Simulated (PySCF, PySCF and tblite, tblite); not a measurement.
# C₈H₉NSi: telling isomers apart by computed NMR, part 2 of 4

PySCF and tblite. Atoms count from 0. The steps go on from the part before.

## Step 8: GFN2-xTB relaxation, isomer C, conformer 1

The job: settings as JSON, then the geometry in Å.

```
{"job": {"xc": "GFN2-xTB", "basis": "xTB", "kind": "relax"}, "charge": 0, "multiplicity": 1}
C     -0.719900     2.086600     0.322100
C     -0.051100     0.772400     0.058100
C      1.337800     0.778700    -0.235900
C      2.027000    -0.395300    -0.496200
C      3.425400    -0.364200    -0.790700
N      4.554200    -0.330300    -1.052200
C      1.358100    -1.619700    -0.435400
C      0.000400    -1.652900    -0.124400
C     -0.725600    -0.475300     0.126600
Si    -2.579900    -0.633700     0.531200
H     -0.031600     2.925400     0.229100
H     -1.140400     2.117600     1.339900
H     -1.532800     2.256900    -0.396200
H      1.865600     1.731300    -0.288000
H      1.883300    -2.546000    -0.620300
H     -0.499800    -2.629700    -0.081500
H     -2.972000    -2.061400     0.508400
H     -2.840600    -0.070900     1.873700
H     -3.368000     0.119800    -0.475800
```

The program printed:

```text
step      E/eV     max force
  0    -716.13482    1.614
  1    -716.13436    4.101
  2    -716.18006    1.069
  3    -716.20013    0.642
  4    -716.21107    0.202
  5    -716.22211    0.317
  6    -716.22468    0.125
  7    -716.22731    0.114
  8    -716.22961    0.210
  9    -716.23154    0.156
 10    -716.23284    0.117
 11    -716.23409    0.123
 12    -716.23534    0.130
 13    -716.23633    0.101
 14    -716.23698    0.052
 15    -716.23752    0.064
 16    -716.23813    0.098
 17    -716.23877    0.087
 18    -716.23927    0.048
 19    -716.23959    0.044
 20    -716.23982    0.056
 21    -716.24004    0.043
 22    -716.24023    0.035
 23    -716.24023    0.035
 24    -716.24031    0.054
 25    -716.24037    0.099
 26    -716.24047    0.029
 27    -716.24052    0.035
 28    -716.24066    0.068
 29    -716.24078    0.052
 30    -716.24088    0.024
 31    -716.24096    0.022
 32    -716.24102    0.037
 33    -716.24108    0.028
 34    -716.24113    0.014
 35    -716.24118    0.018
 36    -716.24121    0.025
 37    -716.24124    0.018
 38    -716.24127    0.010
 39    -716.24129    0.016
 40    -716.24131    0.017
 41    -716.24132    0.013
 42    -716.24134    0.010
 43    -716.24135    0.017
 44    -716.24136    0.017
 45    -716.24137    0.010
 46    -716.24138    0.005
 47    -716.24138    0.005
 48    -716.24139    0.005
 49    -716.24139    0.004
```

Gain 0.107 eV; displacement 0.05 Å root mean square.

## Step 9: Shieldings, isomer C, conformer 1: PBE0/pcSseg-1

The job: settings as JSON, then the geometry in Å.

```
{"job": {"xc": "PBE0", "basis": "pcSseg-1", "kind": "nmr", "pop": false}, "charge": 0, "multiplicity": 1}
C     -0.749905     2.036186     0.324819
C     -0.026356     0.752082     0.063142
C      1.325124     0.778101    -0.239172
C      2.022246    -0.403891    -0.486602
C      3.400673    -0.359128    -0.793597
N      4.519504    -0.323216    -1.042665
C      1.355939    -1.626655    -0.430231
C      0.009396    -1.642228    -0.128544
C     -0.704363    -0.472674     0.121639
Si    -2.547902    -0.576240     0.528142
H     -0.077067     2.886066     0.237671
H     -1.179223     2.034233     1.325512
H     -1.565987     2.165032    -0.384475
H      1.854272     1.719975    -0.286049
H      1.894644    -2.543073    -0.621581
H     -0.505266    -2.591376    -0.085393
H     -2.939678    -1.985362     0.505567
H     -2.785249    -0.010755     1.858977
H     -3.310605     0.172174    -0.474622
```

The program printed:

```text
coarse grid: 16960 points
cycle   1  E = -653.7638517978  dE =  1.572e+00  |g| = 4.778e-01  |ddm| = 4.469e+00
cycle   2  E = -653.6443463761  dE =  1.195e-01  |g| = 8.936e-01  |ddm| = 1.440e+00
cycle   3  E = -653.8160368596  dE = -1.717e-01  |g| = 1.655e-01  |ddm| = 9.015e-01
cycle   4  E = -653.8223297800  dE = -6.293e-03  |g| = 4.088e-02  |ddm| = 1.917e-01
cycle   5  E = -653.8227179527  dE = -3.882e-04  |g| = 1.187e-02  |ddm| = 6.687e-02
cycle   6  E = -653.8227536557  dE = -3.570e-05  |g| = 2.967e-03  |ddm| = 1.560e-02
cycle   7  E = -653.8227555762  dE = -1.921e-06  |g| = 1.352e-03  |ddm| = 4.220e-03
final grid: 160936 points
cycle   8  E = -653.8805055025  dE = -4.053e-05  |g| = 7.260e-03  |ddm| = 5.642e-02
cycle   9  E = -653.8805018715  dE =  3.631e-06  |g| = 8.245e-03  |ddm| = 1.909e-02
cycle  10  E = -653.8805190271  dE = -1.716e-05  |g| = 1.477e-03  |ddm| = 1.049e-02
cycle  11  E = -653.8805195576  dE = -5.305e-07  |g| = 3.939e-04  |ddm| = 1.738e-03
cycle  12  E = -653.8805195894  dE = -3.181e-08  |g| = 1.719e-04  |ddm| = 5.199e-04
cycle  13  E = -653.8805195948  dE = -5.387e-09  |g| = 7.362e-05  |ddm| = 2.013e-04
cycle  14  E = -653.8805195960  dE = -1.269e-09  |g| = 1.586e-05  |ddm| = 7.898e-05
cycle  15  E = -653.8805195961  dE = -6.276e-11  |g| = 3.727e-06  |ddm| = 1.786e-05
converged SCF energy = -653.8805195961

GIAO shielding tensors (ppm)
atom      isotropic    diamagn.    paramagn.     s11        s22        s33       span
  0 C      162.073     247.487     -85.414    142.860    157.076    186.284     43.424
  1 C       35.636     260.215    -224.579    -72.923      3.822    176.010    248.933
  2 C       47.955     249.976    -202.021    -55.404     43.557    155.712    211.116
  3 C       67.215     258.768    -191.553    -37.976     68.944    170.675    208.651
  4 C       62.402     257.352    -194.950    -60.920    -45.287    293.414    354.333
  5 N      -50.322     340.728    -391.050   -200.213   -184.366    233.612    433.826
  6 C       51.107     249.678    -198.571    -56.516     35.398    174.438    230.955
  7 C       44.069     252.795    -208.726    -70.282     36.034    166.456    236.738
  8 C       45.523     258.085    -212.562    -46.313     -1.316    184.197    230.509
  9 Si     420.680     881.791    -461.111    373.796    426.378    461.864     88.068
 10 H       29.323      29.915      -0.592     23.954     28.987     35.028     11.074
 11 H       29.024      29.697      -0.673     24.198     28.644     34.230     10.031
 12 H       29.023      29.702      -0.679     24.190     28.655     34.223     10.033
 13 H       23.930      33.000      -9.070     19.988     22.548     29.254      9.266
 14 H       23.971      30.349      -6.378     20.465     23.687     27.761      7.296
 15 H       23.768      31.931      -8.163     19.532     23.260     28.511      8.979
 16 H       27.357      29.084      -1.727     23.261     26.462     32.348      9.087
 17 H       27.099      29.191      -2.092     23.295     26.119     31.883      8.588
 18 H       27.098      29.193      -2.095     23.288     26.129     31.877      8.589
```

It took 38 s on 1 thread of Arm Neoverse V1, shared host; peak memory 1 GiB.

Key values: HOMO -7.70 eV, LUMO -1.78 eV; dipole 4.48 D.

## Step 10: The ensemble, isomer C: properties at PBE0/pcSseg-1

The job: settings as JSON, then the geometry in Å.

```
{"job": {"study": "conf", "smiles": "Cc1cc(C#N)ccc1[SiH3]", "search": {"seed": 1582, "n_embed": 45, "ff_keep": 10, "window": 2.5, "nmax": 2, "temps": [250, 298.15, 350], "t_ref": 298.15, "order": 0.002}, "level": {"nmr": {"xc": "PBE0", "basis": "pcSseg-1"}}, "kind": "conf"}, "charge": 0, "multiplicity": 1}
C     -0.749905     2.036186     0.324819
C     -0.026356     0.752082     0.063142
C      1.325124     0.778101    -0.239172
C      2.022246    -0.403891    -0.486602
C      3.400673    -0.359128    -0.793597
N      4.519504    -0.323216    -1.042665
C      1.355939    -1.626655    -0.430231
C      0.009396    -1.642228    -0.128544
C     -0.704363    -0.472674     0.121639
Si    -2.547902    -0.576240     0.528142
H     -0.077067     2.886066     0.237671
H     -1.179223     2.034233     1.325512
H     -1.565987     2.165032    -0.384475
H      1.854272     1.719975    -0.286049
H      1.894644    -2.543073    -0.621581
H     -0.505266    -2.591376    -0.085393
H     -2.939678    -1.985362     0.505567
H     -2.785249    -0.010755     1.858977
H     -3.310605     0.172174    -0.474622
```

The program printed:

```text
conformer  sym    E(xTB)   E(DFT)   G(298.15 K)  weight  dipole/D
    1     Cs      0.000    0.000    0.000   1.0000    4.480

mean shielding (ppm) by class
class atoms           250 K   298.15 K      350 K
  0 C  0            162.073    162.073    162.073
  1 C  1             35.636     35.636     35.636
  2 C  2             47.955     47.955     47.955
  3 C  3             67.215     67.215     67.215
  4 C  4             62.402     62.402     62.402
  5 N  5            -50.322    -50.322    -50.322
  6 C  6             51.107     51.107     51.107
  7 C  7             44.069     44.069     44.069
  8 C  8             45.523     45.523     45.523
  9 Si 9             420.68     420.68     420.68
 10 H  10,11,12      29.123     29.123     29.123
 11 H  13             23.93      23.93      23.93
 12 H  14            23.971     23.971     23.971
 13 H  15            23.768     23.768     23.768
 14 H  16,17,18      27.185     27.185     27.185
```

The search (ETKDG and KDG, MMFF94s, GFN2-xTB) embedded 45 structures, kept 1 distinct ones after the force field and 1 after xTB; 1 was carried on (window 2.5 kcal/mol at the search's own energies). Energies: PBE0/pcSseg-1 with D3(BJ).

The conformers at 298 K:

| no. | group | mirror pair | ΔE xTB | ΔE DFT | ΔG | weight (%) | μ (D) | A, B, C (GHz) |
| --- | --- | --- | --- | --- | --- | --- | --- | --- |
| 1 | Cs | no | 0.00 | 0.00 | 0.00 | 100.0 | 4.48 | 2.80, 0.66, 0.54 |

Energies in kcal/mol. ΔG holds xTB vibrations and rotation, symmetry numbers and mirror pairs.

Shifts against references run at the same level (¹H TMS 31.72, ¹⁵N NH3 267.7, ¹³C TMS 186.9, ²⁹Si TMS 349.2 ppm of shielding), by class of atoms, at 298 K:

| atoms | environment | average |
| --- | --- | --- |
| C1 | substituted aromatic carbon | 151.3 |
| C7 | aromatic CH | 142.9 |
| C8 | substituted aromatic carbon | 141.4 |
| C2 | aromatic CH | 139.0 |
| C6 | aromatic CH | 135.8 |
| C4 | nitrile carbon | 124.5 |
| C3 | substituted aromatic carbon | 119.7 |
| C0 | methyl carbon on an aromatic ring | 24.9 |
| H15 | hydrogen on an aromatic CH | 7.95 |
| H13 | hydrogen on an aromatic CH | 7.79 |
| H14 | hydrogen on an aromatic CH | 7.75 |
| H16, H17, H18 | hydrogen on a silicon bonded to C | 4.53 |
| H10, H11, H12 | hydrogen on a methyl carbon on an aromatic ring | 2.59 |
| N5 | nitrile nitrogen | 318.1 |
| Si9 | silicon bonded to C, 3 H | -71.5 |

Effective distances for nuclear Overhauser effects, ⟨r⁻⁶⟩^(−1/6) over all pairs of two classes (Å): H14···H15 2.46; H10···H13 2.70; H15···H16 3.02; H10···H16 3.24.

## Step 11: GFN2-xTB relaxation, isomer D, conformer 1

The job: settings as JSON, then the geometry in Å.

```
{"job": {"xc": "GFN2-xTB", "basis": "xTB", "kind": "relax"}, "charge": 0, "multiplicity": 1}
C     -2.135300     1.482000    -0.071000
C     -1.045600     0.465000    -0.102400
C      0.280000     0.844800     0.240200
C      1.332800    -0.067700     0.220700
Si     3.076800     0.459600     0.679400
C      1.055200    -1.408500    -0.119800
C     -0.237800    -1.801700    -0.450000
C     -1.283700    -0.875500    -0.432100
C     -2.603600    -1.336500    -0.780500
N     -3.677900    -1.702000    -1.056500
H     -2.916000     1.198300     0.653400
H     -1.772800     2.469400     0.220400
H     -2.599100     1.582800    -1.053400
H      0.464700     1.888700     0.500400
H      3.087900     1.917600     1.010000
H      3.978900     0.214400    -0.467500
H      3.558500    -0.318000     1.842600
H      1.851300    -2.161500    -0.136000
H     -0.423900    -2.841600    -0.705400
```

The program printed:

```text
step      E/eV     max force
  0    -716.12813    2.612
  1    -716.08297    6.626
  2    -716.20439    0.933
  3    -716.22168    0.606
  4    -716.23308    0.273
  5    -716.24197    0.219
  6    -716.24330    0.099
  7    -716.24494    0.110
  8    -716.24595    0.118
  9    -716.24721    0.107
 10    -716.24792    0.070
 11    -716.24838    0.065
 12    -716.24875    0.057
 13    -716.24914    0.050
 14    -716.24949    0.044
 15    -716.24976    0.048
 16    -716.24997    0.043
 17    -716.25014    0.028
 18    -716.25014    0.028
 19    -716.25021    0.040
 20    -716.25024    0.130
 21    -716.25036    0.027
 22    -716.25040    0.031
 23    -716.25049    0.042
 24    -716.25055    0.028
 25    -716.25062    0.031
 26    -716.25072    0.040
 27    -716.25083    0.049
 28    -716.25092    0.033
 29    -716.25098    0.020
 30    -716.25102    0.022
 31    -716.25107    0.032
 32    -716.25112    0.027
 33    -716.25115    0.012
 34    -716.25117    0.019
 35    -716.25119    0.018
 36    -716.25120    0.008
 37    -716.25120    0.006
 38    -716.25121    0.006
 39    -716.25121    0.009
 40    -716.25122    0.006
 41    -716.25122    0.006
 42    -716.25123    0.004
```

Relaxing gained 0.123 eV and moved the atoms by 0.04 Å on average (rms).

## Step 12: Shieldings, isomer D, conformer 1: PBE0/pcSseg-1

The job: settings as JSON, then the geometry in Å.

```
{"job": {"xc": "PBE0", "basis": "pcSseg-1", "kind": "nmr", "pop": false}, "charge": 0, "multiplicity": 1}
C     -2.148538     1.462686    -0.074964
C     -1.025347     0.473923    -0.086161
C      0.271385     0.839661     0.235384
C      1.325555    -0.068857     0.229708
Si     3.086185     0.455458     0.674539
C      1.052429    -1.391214    -0.114819
C     -0.226008    -1.792462    -0.440995
C     -1.267457    -0.864078    -0.427958
C     -2.573897    -1.283996    -0.762482
N     -3.633155    -1.630028    -1.034828
H     -2.922678     1.150623     0.626026
H     -1.792788     2.449663     0.210549
H     -2.609689     1.525579    -1.060612
H      0.467527     1.869574     0.500420
H      3.078139     1.881572     1.000359
H      3.956650     0.196100    -0.474104
H      3.531330    -0.331522     1.826409
H      1.854926    -2.114538    -0.126390
H     -0.434370    -2.818892    -0.707543
```

The program printed:

```text
coarse grid: 16960 points
cycle   1  E = -653.7646427722  dE =  1.560e+00  |g| = 4.773e-01  |ddm| = 4.464e+00
cycle   2  E = -653.6455810086  dE =  1.191e-01  |g| = 8.917e-01  |ddm| = 1.428e+00
cycle   3  E = -653.8165762473  dE = -1.710e-01  |g| = 1.673e-01  |ddm| = 9.125e-01
cycle   4  E = -653.8230549054  dE = -6.479e-03  |g| = 4.004e-02  |ddm| = 1.924e-01
cycle   5  E = -653.8234239570  dE = -3.691e-04  |g| = 1.173e-02  |ddm| = 6.413e-02
cycle   6  E = -653.8234589935  dE = -3.504e-05  |g| = 3.451e-03  |ddm| = 1.681e-02
cycle   7  E = -653.8234617973  dE = -2.804e-06  |g| = 1.381e-03  |ddm| = 4.767e-03
final grid: 160936 points
cycle   8  E = -653.8818013349  dE = -3.949e-05  |g| = 7.533e-03  |ddm| = 6.227e-02
cycle   9  E = -653.8817977523  dE =  3.583e-06  |g| = 8.446e-03  |ddm| = 1.881e-02
cycle  10  E = -653.8818160304  dE = -1.828e-05  |g| = 1.356e-03  |ddm| = 1.007e-02
cycle  11  E = -653.8818164890  dE = -4.586e-07  |g| = 3.328e-04  |ddm| = 1.594e-03
cycle  12  E = -653.8818165171  dE = -2.807e-08  |g| = 9.953e-05  |ddm| = 4.610e-04
cycle  13  E = -653.8818165194  dE = -2.337e-09  |g| = 4.014e-05  |ddm| = 1.353e-04
cycle  14  E = -653.8818165197  dE = -2.804e-10  |g| = 1.961e-05  |ddm| = 4.624e-05
converged SCF energy = -653.8818165197

GIAO shielding tensors (ppm)
atom      isotropic    diamagn.    paramagn.     s11        s22        s33       span
  0 C      162.931     245.152     -82.221    146.274    156.943    185.576     39.302
  1 C       37.942     259.081    -221.139    -62.896     -1.192    177.915    240.811
  2 C       44.636     252.645    -208.009    -63.835     44.926    152.816    216.651
  3 C       45.091     259.515    -214.424    -51.284     -3.972    190.527    241.811
  4 Si     416.585     880.916    -464.331    368.514    418.399    462.842     94.327
  5 C       48.399     254.423    -206.024    -64.656     34.243    175.610    240.265
  6 C       47.992     249.585    -201.593    -61.671     33.897    171.749    233.421
  7 C       68.678     258.178    -189.500    -31.124     72.364    164.795    195.919
  8 C       63.415     259.142    -195.726    -57.821    -44.345    292.412    350.233
  9 N      -58.676     341.814    -400.489   -209.864   -183.333    217.169    427.033
 10 H       28.801      28.027       0.774     24.040     28.019     34.344     10.304
 11 H       29.462      29.298       0.164     24.229     28.978     35.180     10.951
 12 H       28.801      28.020       0.781     24.040     28.014     34.349     10.309
 13 H       23.909      34.652     -10.743     19.536     22.448     29.745     10.209
 14 H       27.330      28.753      -1.423     23.307     26.758     31.925      8.618
 15 H       27.060      28.408      -1.348     23.563     25.529     32.087      8.524
 16 H       27.063      28.415      -1.352     23.546     25.558     32.086      8.540
 17 H       23.993      31.948      -7.955     19.913     23.525     28.540      8.627
 18 H       23.791      30.831      -7.040     20.107     23.308     27.959      7.852
```

It took 37 s on 1 thread of Arm Neoverse V1, shared host; peak memory 1 GiB.

Key values: HOMO -7.64 eV, LUMO -1.78 eV; dipole 3.88 D.

## Step 13: Averages, isomer D: properties at PBE0/pcSseg-1

The job: settings as JSON, then the geometry in Å.

```
{"job": {"study": "conf", "smiles": "Cc1cc([SiH3])ccc1C#N", "search": {"seed": 1582, "n_embed": 45, "ff_keep": 10, "window": 2.5, "nmax": 2, "temps": [250, 298.15, 350], "t_ref": 298.15, "order": 0.002}, "level": {"nmr": {"xc": "PBE0", "basis": "pcSseg-1"}}, "kind": "conf"}, "charge": 0, "multiplicity": 1}
C     -2.148538     1.462686    -0.074964
C     -1.025347     0.473923    -0.086161
C      0.271385     0.839661     0.235384
C      1.325555    -0.068857     0.229708
Si     3.086185     0.455458     0.674539
C      1.052429    -1.391214    -0.114819
C     -0.226008    -1.792462    -0.440995
C     -1.267457    -0.864078    -0.427958
C     -2.573897    -1.283996    -0.762482
N     -3.633155    -1.630028    -1.034828
H     -2.922678     1.150623     0.626026
H     -1.792788     2.449663     0.210549
H     -2.609689     1.525579    -1.060612
H      0.467527     1.869574     0.500420
H      3.078139     1.881572     1.000359
H      3.956650     0.196100    -0.474104
H      3.531330    -0.331522     1.826409
H      1.854926    -2.114538    -0.126390
H     -0.434370    -2.818892    -0.707543
```

The program printed:

```text
conformer  sym    E(xTB)   E(DFT)   G(298.15 K)  weight  dipole/D
    1     Cs      0.000    0.000    0.000   1.0000    3.879

mean shielding (ppm) by class
class atoms           250 K   298.15 K      350 K
  0 C  0            162.931    162.931    162.931
  1 C  1             37.942     37.942     37.942
  2 C  2             44.636     44.636     44.636
  3 C  3             45.091     45.091     45.091
  4 Si 4            416.585    416.585    416.585
  5 C  5             48.399     48.399     48.399
  6 C  6             47.992     47.992     47.992
  7 C  7             68.678     68.678     68.678
  8 C  8             63.415     63.415     63.415
  9 N  9            -58.676    -58.676    -58.676
 10 H  10,11,12      29.021     29.021     29.021
 11 H  13             23.91      23.91      23.91
 12 H  14,15,16      27.151     27.151     27.151
 13 H  17            23.993     23.993     23.993
 14 H  18            23.791     23.791     23.791
```

The search (ETKDG and KDG, MMFF94s, GFN2-xTB) embedded 45 structures, kept 3 distinct ones after the force field and 1 after xTB; 1 was carried on (window 2.5 kcal/mol at the search's own energies). Energies: PBE0/pcSseg-1 with D3(BJ).

Conformer by conformer (298 K):

| no. | group | mirror pair | ΔE xTB | ΔE DFT | ΔG | weight (%) | μ (D) | A, B, C (GHz) |
| --- | --- | --- | --- | --- | --- | --- | --- | --- |
| 1 | Cs | no | 0.00 | 0.00 | 0.00 | 100.0 | 3.88 | 2.84, 0.65, 0.53 |

Energies in kcal/mol. ΔG holds xTB vibrations and rotation, symmetry numbers and mirror pairs.

Shifts against references run at the same level (¹H TMS 31.72, ¹⁵N NH3 267.7, ¹³C TMS 186.9, ²⁹Si TMS 349.2 ppm of shielding), by class of atoms, at 298 K:

| atoms | environment | average |
| --- | --- | --- |
| C1 | substituted aromatic carbon | 149.0 |
| C2 | aromatic CH | 142.3 |
| C3 | substituted aromatic carbon | 141.8 |
| C6 | aromatic CH | 138.9 |
| C5 | aromatic CH | 138.5 |
| C8 | nitrile carbon | 123.5 |
| C7 | substituted aromatic carbon | 118.2 |
| C0 | methyl carbon on an aromatic ring | 24.0 |
| H18 | hydrogen on an aromatic CH | 7.93 |
| H13 | hydrogen on an aromatic CH | 7.81 |
| H17 | hydrogen on an aromatic CH | 7.72 |
| H14, H15, H16 | hydrogen on a silicon bonded to C | 4.57 |
| H10, H11, H12 | hydrogen on a methyl carbon on an aromatic ring | 2.70 |
| Si4 | silicon bonded to C, 3 H | -67.4 |
| N9 | nitrile nitrogen | 326.4 |

Effective distances for nuclear Overhauser effects, ⟨r⁻⁶⟩^(−1/6) over all pairs of two classes (Å): H17···H18 2.46; H10···H13 2.74; H13···H14 3.11; H14···H17 3.32.

(Continued in part 3 of 4.)
